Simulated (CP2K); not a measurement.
Crystal: HfGe.

```
CELL_PARAMETERS angstrom
3.21967 0.00000 0.00000
0.00000 3.21967 0.00000
0.00000 0.00000 4.10843
ATOMIC_POSITIONS crystal
Hf 0.50000 0.50000 0.00000
Ge 0.00000 0.00000 0.00000
```

The cell was built by a generator and needn't be a form met in nature.

Base run:

```yaml
Program: CP2K 2026.2
Functional: LDA
Potentials_or_basis: POTENTIAL_UZH Hf GTH-PBE-q12, Ge GTH-PBE-q4; TZVP-MOLOPT-PBE-GTH basis
Density_cutoff: 9184 eV
k_mesh: 8 × 8 × 7
Occupations: fermi-dirac, width 0.05 eV
Spin: no spin polarisation
```

Its results: band gap on the k mesh none (metal or under the smearing width); pressure 57.6 GPa.

Q: The run is repeated on the same cell with these changes: functional from LDA to PBEsol. What comes out?

A: Band gap on the k mesh none (metal or under the smearing width); pressure 59.2 GPa.

PBEsol binds less tightly than LDA, so the same cell stands under more pressure.

Caveats: the potentials were made for another functional, which shifts forces and pressure; the pressure on the cell as given is tens of GPa; the basis of atomic orbitals isn't converged, which shifts pressures, moduli and gaps.

Not every run made on this cell is shown here.

Wall times with 2 atoms in the input: LDA band structure, 33 s; PBEsol band structure, 35 s. They ran on one thread of Arm Neoverse V2. Launch command: `OMP_NUM_THREADS=1 cp2k.psmp -i hfge_bands.inp -o hfge_bands.out`. This isn't a like-for-like benchmark. The hosts were shared, so the times are rough.
